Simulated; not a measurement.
**BTe (GaSe-type monolayer type, one sheet): from bands to localised orbitals**

Where do the localised orbitals of BTe (GaSe-type monolayer type, one sheet) sit, how far are they spread, and how do the settings change that? Plan: PBE, anion s p, 6×6×1; PBE, anion s p, 12×12×1; PBE, anion p, 6×6×1; PBE, all s p, disentangled, 6×6×1; r2SCAN, anion s p, 6×6×1; r2SCAN, anion p, 6×6×1; PBE with spin-orbit coupling, anion s p, 6×6×1; PBE with spin-orbit coupling, all s p, disentangled, 6×6×1 (level, trial orbitals, Wannier mesh).

Program: an electronic-structure code. Level of theory: plane waves, PAW. These are calculated values, not measurements.

3 further runs of the same task are left out: 3 that didn't finish.

### Step 1. Starting point

The structure is hexagonal, space group P-6m2 (No. 187). The conventional cell has a = 3.556 Å, b = 3.556 Å, c = 30.881 Å, α = 90.00°, β = 90.00°, γ = 120.00°. Around B (site symmetry 3m) lie 1 B at 1.71 Å. Around Te (site symmetry 3m) lie 3 B at 2.31 Å.

Coordinates:

```
B Te
1.0
     3.55605    0.00000    0.00000
    -1.77803    3.07963    0.00000
     0.00000    0.00000   30.88053
B Te
2 2
Direct
  0.33333 0.66667 0.38393
  0.33333 0.66667 0.32849
  0.66667 0.33333 0.41787
  0.66667 0.33333 0.29456
```

The cell was relaxed beforehand with r2SCAN; those runs aren't shown. The cell holds one sheet and vacuum, and is periodic in the plane alone; ε, where given, is a mean over the whole height of the cell, so ε₂ and ε₁ − 1 scale inversely with that height and aren't the sheet's own values. Spin-orbit coupling, which matters for Te, is in the runs so named alone.

### Step 2. PBE, anion s p, 6×6×1

input.yaml reads:

```yaml
crystal:
  lattice:
    - [3.5560515855, 0.0, 0.0]
    - [-1.7780257928, 3.0796310102, 0.0]
    - [0.0, 0.0, 30.880528004]
  atoms:
    - { symbol: B, position: [0.3333333333, 0.6666666667, 0.3839327285] }
    - { symbol: B, position: [0.3333333333, 0.6666666667, 0.3284903233] }
    - { symbol: Te, position: [0.6666666667, 0.3333333333, 0.4178652488] }
    - { symbol: Te, position: [0.6666666667, 0.3333333333, 0.294557803] }
  periodic: [true, true, false]
kpoints:
  mp_grid: { grid: [6, 6, 1] }
  band_path:
    path:
      - [0, 0, 0]
      - [0.5, 0, 0]
      - [0.3333333333333, 0.3333333333333, 0]
      - [0, 0, 0]
    npoints: 10
hamiltonian:
  xc: pbe
scf:
  occupations: { method: fixed }
  n_extra_bands: 6
output:
  forces: false
  stress: false
  eigenvalues: true
  wannier:
    kmesh: [6, 6, 1]
    projections: [{ species: Te, l: s, shell: 5 }, { species: Te, l: p, shell: 5 }]
    minimise: true
    write_hr: true
    conv_tol: 1.0e-08
    max_iter: 3000
```

The log of the run:

```text
scf.n_extra_bands = 6 over 19 filled bands (N_el = 38.0): the run solves 25 bands
Engine: dft, x86_64-unknown-linux-gnu
Pseudopotentials: kind: paw
Pseudopotential: B, paw, valence charge 3, recommended cutoff 420 eV (normal), B.paw
Pseudopotential: Te, paw, valence charge 16, recommended cutoff 420 eV (normal), Te.paw
Functional definition: PBE
  parameter kappa = 0.804
  parameter beta = 0.06672455060314922
  exchange = pbe_x(kappa = kappa, mu = beta*pi^2/3)
  correlation = pbe_c(beta = beta)
Crystal: 4 atoms, lattice volume = 338.183 Å³
Basis set: ecut = 420 eV, 6529 PW (Γ)
Bands: 25, of which v1, the nominal top of the filled ones, is band 19 counted from 1 (18 counted from 0)
Symmetry: 12 space group operations
Space group: P-6m2 (ITA 187), of the structure as read, at distance tolerance 7.0e-5 Å
k-points: 7 of 36 (time reversal used)
Non-local potential: B, projectors of the file, l = 0: 2, l = 1: 2, l = 2: 1
Non-local potential: Te, projectors of the file, l = 0: 2, l = 1: 2, l = 2: 2, l = 3: 2
PAW form: soft (Blöchl's): semilocal exchange-correlation on the pseudo side does not see the compensation charge
PAW one-centre angular grid: B, 110 points (default); XC on 64 Gauss nodes
PAW one-centre angular grid: Te, 590 points (default); XC on 64 Gauss nodes
Initial density: superposition of atomic densities (neutral atoms: chi_scale 0, normalization atom), corrected by the library's trained network
Initial wavefunctions: pseudopotential atomic-orbital guess
Functional: x = pbe(κ = 0.804, μ = 0.2195149727645171), c = pbe(β = 0.06672455060314922)
SCF iter   1: F=—  HF=-14270.922492 eV  |F-HF|=—  |Δ(HF+E_count)|=         —  Δρ=1.42e-3  dr2=2.17e-2  ethr=1.77e-3  ⟨swp⟩=7.7  Hψ=870  notcnv=0  defer=27
preconditioner: auto → Resta (q_TF=auto, 1.895 Å⁻¹)  ε∞=1.8  [insulator: Δε(μ)=1.572 eV  Ē_g=9.774 eV  n_scr=18 (ndim 8)  ℏωp=8.6 eV  f_vac=0.734  ε∞_Penn≈1.8  vacuum switching on, ρ_ref=6.9e-3 e/Å³]
SCF iter   2: F=—  HF=-14270.918696 eV  |F-HF|=—  |Δ(HF+E_count)|=   3.80e-3  Δρ=8.21e-4  dr2=8.28e-3  ethr=5.71e-5  ⟨swp⟩=4.9  Hψ=494  notcnv=0  defer=27
SCF iter   3: F=—  HF=-14270.917546 eV  |F-HF|=—  |Δ(HF+E_count)|=   1.15e-3  Δρ=3.99e-4  dr2=6.46e-4  ethr=2.18e-5  ⟨swp⟩=3.6  Hψ=237  notcnv=0  defer=27
SCF iter   4: F=—  HF=-14270.918005 eV  |F-HF|=—  |Δ(HF+E_count)|=   4.59e-4  Δρ=1.30e-4  dr2=4.61e-5  ethr=1.70e-6  ⟨swp⟩=3.1  Hψ=354  notcnv=0  defer=27
SCF iter   5: F=—  HF=-14270.918263 eV  |F-HF|=—  |Δ(HF+E_count)|=   2.58e-4  Δρ=4.44e-5  dr2=6.70e-6  ethr=1.21e-7  ⟨swp⟩=3.0  Hψ=354  notcnv=0  defer=28
SCF iter   6: F=—  HF=-14270.918263 eV  |F-HF|=—  |Δ(HF+E_count)|=   2.93e-7  Δρ=1.01e-5  dr2=3.20e-7  ethr=1.76e-8  ⟨swp⟩=3.0  Hψ=329  notcnv=0  defer=28
SCF iter   7: F=-14270.918263 eV  HF=-14270.918263 eV  |F-HF|=1.49e-9  |Δ(HF+E_count)|=   4.85e-8  Δρ=2.46e-6  dr2=2.50e-8  ethr=2.63e-10  ⟨swp⟩=19.3  Hψ=1156  notcnv=0
SCF 1 converged in 7 iterations: F = -14270.918263 eV  dr2 = 2.50e-8
NSCF: frozen V_eff on 31 k-points, pencils in batches of 32, up to order 112
NSCF: frozen V_eff on 10 k-points, pencils in batches of 32, up to order 100
the Wannier pass solved 10 of the 36 points of its mesh, and has the states at the others by symmetry: states obtained by the crystal's operations at points that were solved too leave a residual of 5.65e-13 eV (read by the count's bands and the next), within 8.33e-6 eV
SCF converged after 7 iterations
Free energy (F): -14270.918263 eV
Harris-Foulkes:  -14270.918263 eV  (|F-HF|=1.49e-9)
Internal energy: -14270.918263 eV  (E = F + TS)
E sigma→0 (E₀):  -14270.918263 eV
Fermi energy:    -4.648073 eV
--- Per-component energies (eV) ---
  E_band       = -1020.227652
  E_kinetic    = 453.545881
  E_local      = -69278.736304  (includes V_loc(G=0)·N_el)
  E_nonlocal   = -595.882050
  E_hartree    = 34725.122713
  E_xc         = -311.146536
  E_vxc        = -282.387806  (∫ρ·V_xc dr)
  E_paw        = -9482.932694  (= ΣΔE_a)
  E_vpaw       = -766.998433  (= ΣTr[D̂ρ^β])
  E_aug_tail   = -0.000362  (compensation charges beyond the density's cutoff)
  E_ewald      = 30219.111089
  E_smearing   = -0.000000  (= −TS)
  E_closure    = -0.000000  (closes the sum)
  Σ components = -14270.918263   (vs F -14270.918263, Δ=0.00e0)
--- Band table (eV; the first three rows and the last of 7) ---
  k-point 0: bands = ["-41.7151", "-41.7151", "-41.7150", "-41.7150", "-41.6109", "-41.6109", "-41.6100", "-41.6100", "-41.5929", "-41.5892", "-18.7178", "-17.9957", "-11.9417", "-8.2078", "-5.9773", "-5.9773", "-5.6014", "-4.6481", "-4.6481", "-2.2875", "-1.8616 (-1.8616°)", "-1.8616 (-1.8616°)", "-1.5200 (-1.5200°)", "-0.4854", "-0.4753"]
  k-point 1: bands = ["-41.7152", "-41.7151", "-41.7101", "-41.7100", "-41.6128", "-41.6118", "-41.6115", "-41.6105", "-41.5901", "-41.5864", "-18.3439", "-17.6265", "-11.7359", "-8.1158", "-8.0528", "-6.8283", "-6.6451", "-5.6479", "-5.3699", "-2.7312", "-1.3079 (-1.3079°)", "-1.1248 (-1.1248°)", "-0.6758 (-0.6758°)", "-0.1780", "-0.0076"]
  k-point 2: bands = ["-41.7158", "-41.7156", "-41.7001", "-41.7000", "-41.6167", "-41.6155", "-41.6125", "-41.6115", "-41.5843", "-41.5805", "-17.3032", "-16.6172", "-12.1274", "-10.3768", "-9.7402", "-7.5575", "-6.8149", "-6.5133", "-6.3450", "-3.0995", "-2.3470", "-0.9318", "-0.4737", "0.4952", "1.1549"]
  k-point 6: bands = ["-41.7057", "-41.7056", "-41.7025", "-41.7024", "-41.6165", "-41.6164", "-41.6153", "-41.6152", "-41.5805", "-41.5767", "-15.8571", "-15.3394", "-13.3431", "-11.6429", "-10.4535", "-9.4196", "-8.2552", "-7.7675", "-5.8023", "-3.0774", "-0.9114", "-0.1245", "0.4002", "0.5325", "3.1489"]
  ° read free of the cell's end (the report's vacuum.weakly_bound_levels)
Wannier search: line search 1 of at most 3000: gauge-dependent spread (as the search counts it) 6.0170849 Å², largest recent change 1.6e0 Å² and fall left 6.4e-2 Å² against conv_tol 1.0e-8 Å², 0 stops escaped
```

It took 25 s on 1 × NVIDIA H100 80GB HBM3 with 2 threads of AMD EPYC 7R13 (Zen 3), shared host; peak host memory 1.2 GiB.

wannier.win, as written (k points left out):

```
! dft wannier90 interface
! projections by site (counted from 0) and shell: 2 5S, 3 5S, 2 5P, 3 5P
! states of the run's bands (counted from 1): 11-12, combinations of 13-19
! their least projectability: 0.5217
num_bands = 8
num_wann  = 8
num_iter  = 2000
conv_tol = 1e-8
conv_window = 5
guiding_centres = true
write_hr = true

begin unit_cell_cart
Ang
  3.556051585493689  2.886752680652326e-11  0.0
  -1.7780257927718446  3.0796310101910316  0.0
  0.0  0.0  30.880528004
end unit_cell_cart

begin atoms_frac
B  0.33333333333333326  0.6666666666666666  0.3839327285
B  0.33333333333333326  0.6666666666666666  0.3284903233
Te  0.6666666666666666  0.3333333333333333  0.4178652488
Te  0.6666666666666666  0.3333333333333333  0.294557803
end atoms_frac

mp_grid = 6 6 1
```

wannier.win names the bands that the functions span: 11-12, combinations of 13-19 (counted from 1; 19 are filled). Combinations are drawn from entangled bands, so such a model needn't follow any one band.

The head of wannier.spreads.toml:

```toml
omega_i_ang2 = 13.509033725044276
omega_d_ang2 = 0.016438939896570488
omega_od_ang2 = 1.3396701356571714
omega_total_ang2 = 14.865142800598019
least_projectability = 0.5217322653730304
b_vectors_match_mmn = true
n_iter = 27
converged = true
rejected_fitted_steps = 0
```

The functions (centres in Å, on-site energies from the top of the filled bands):

```
n      x      y       z  spread (Å²)  on-site (eV)  nearest atoms  distance (Å)
1  1.778  1.027  13.425        1.858        -5.652            Te3          0.52
2  1.778  1.027   8.575        1.858        -5.652            Te4          0.52
3  0.977  1.489  12.381        1.858        -6.198            Te3          1.06
4  2.579  1.489  12.381        1.858        -6.198            Te3          1.06
5  1.778  0.102  12.381        1.858        -6.198            Te3          1.06
6  2.579  1.489   9.619        1.858        -6.198            Te4          1.06
7  0.977  1.489   9.619        1.858        -6.198            Te4          1.06
8  1.778  0.102   9.619        1.858        -6.198            Te4          1.06
```

The largest hoppings ⟨m, 0|H|n, R⟩, one of each Hermitian pair (signs follow the phases of the functions):

```
m  n      R  distance (Å)  t (eV)
1  3  0 0 0          1.39   2.138
1  5  0 0 0          1.39   2.138
2  7  0 0 0          1.39   2.138
2  8  0 0 0          1.39   2.138
1  4  0 0 0          1.39  -2.138
2  6  0 0 0          1.39  -2.138
7  8  0 0 0          1.60  -1.707
6  7  0 0 0          1.60   1.707
6  8  0 0 0          1.60   1.707
4  5  0 0 0          1.60   1.707
3  4  0 0 0          1.60   1.707
3  5  0 0 0          1.60  -1.707
7  8  0 1 0          1.96  -1.371
4  3  1 0 0          1.96   1.371
```

Interpolated bands at the corners of the path, eV from the top of the filled bands:

```
point      e1      e2     e3     e4     e5     e6     e7     e8
    Γ  -14.07  -13.35  -6.78  -3.56  -1.33  -1.33   0.00   0.00
    M  -11.72  -11.12  -8.07  -7.30  -3.52  -3.26  -2.07  -1.58
    K  -11.21  -10.69  -8.44  -6.99  -5.81  -4.77  -3.12  -1.15
    Γ  -14.07  -13.35  -6.78  -3.56  -1.33  -1.33   0.00   0.00
```

Along the path each interpolated band stays within 0.02, 0.01, 1.07, 0.06, 0.79, 0.38, 0.61, 0.05 eV of the nearest computed level, from the lowest band up.

Misses of an eV or more mean that the model does not follow those bands.

### Step 3. PBE, anion s p, 12×12×1

input.yaml: that of step 2 with these lines changed.

```diff
@@ -30,3 +30,3 @@
   wannier:
-    kmesh: [6, 6, 1]
+    kmesh: [12, 12, 1]
     projections: [{ species: Te, l: s, shell: 5 }, { species: Te, l: p, shell: 5 }]
@@ -36 +36,5 @@
     max_iter: 3000
+  write_density: true
+  write_potential: true
+  elf: true
+  volumetric_format: npy
```

The log of the run, shortened:

```text
scf.n_extra_bands = 6 over 19 filled bands (N_el = 38.0): the run solves 25 bands
[...]
[... 4 set-up lines as earlier in the session ...]
[...]
Crystal: 4 atoms, lattice volume = 338.183 Å³
Basis set: ecut = 420 eV, 6529 PW (Γ)
Bands: 25, of which v1, the nominal top of the filled ones, is band 19 counted from 1 (18 counted from 0)
[... 1 set-up line as earlier in the session ...]
[...]
WARN: The output density's exchange-correlation potential varies sharply where the density is thin. Do not read a vacuum level from v_tot or v_xc, or from such a field of the output density. On a cell that repeats whose density bears no net charge and no dipole along the vacuum's axis use [...]
SCF converged after 7 iterations
Free energy (F): -14270.918263 eV
[...]
E sigma→0 (E₀):  -14270.918263 eV
Fermi energy:    -4.648073 eV
[...]
--- Band table (eV; the first three rows and the last of 7) ---
[...]
  ° read free of the cell's end (the report's vacuum.weakly_bound_levels)
Wannier search: line search 1 of at most 3000: gauge-dependent spread (as the search counts it) 6.2145683 Å², largest recent change 2.0e0 Å² and fall left 3.3e-2 Å² against conv_tol 1.0e-8 Å², 0 stops escaped
```

Run time: 31 s. Hardware: 1 × NVIDIA H100 80GB HBM3 with 2 threads of AMD EPYC 7R13 (Zen 3), shared host; peak host memory 1.2 GiB.

wannier.win names the bands that the functions span: 11-12, combinations of 13-19 (counted from 1; 19 are filled). Combinations are drawn from entangled bands, so such a model needn't follow any one band.

The head of wannier.spreads.toml:

```toml
omega_i_ang2 = 15.024373175725032
omega_d_ang2 = 0.016110117037657197
omega_od_ang2 = 1.2284718241993535
omega_total_ang2 = 16.268955116962044
least_projectability = 0.5217322653730304
b_vectors_match_mmn = true
n_iter = 25
converged = true
rejected_fitted_steps = 1
```

The functions (centres in Å, on-site energies from the top of the filled bands):

```
n      x      y       z  spread (Å²)  on-site (eV)  nearest atoms  distance (Å)
1  1.778  1.027  13.423        2.016        -5.588            Te3          0.52
2  1.778  1.027   8.577        2.016        -5.588            Te4          0.52
3  2.573  1.486  12.384        2.040        -6.215            Te3          1.06
4  0.983  1.486  12.384        2.040        -6.215            Te3          1.06
5  1.778  0.108  12.384        2.040        -6.215            Te3          1.06
6  0.983  1.486   9.616        2.040        -6.215            Te4          1.06
7  2.573  1.486   9.616        2.040        -6.215            Te4          1.06
8  1.778  0.108   9.616        2.040        -6.215            Te4          1.06
```

Along the path each interpolated band stays within 0.01, 0.00, 1.13, 0.02, 0.77, 0.37, 0.81, 0.00 eV of the nearest computed level, from the lowest band up.

Misses of an eV or more mean that the model does not follow those bands.

[end of part 1 of 4]
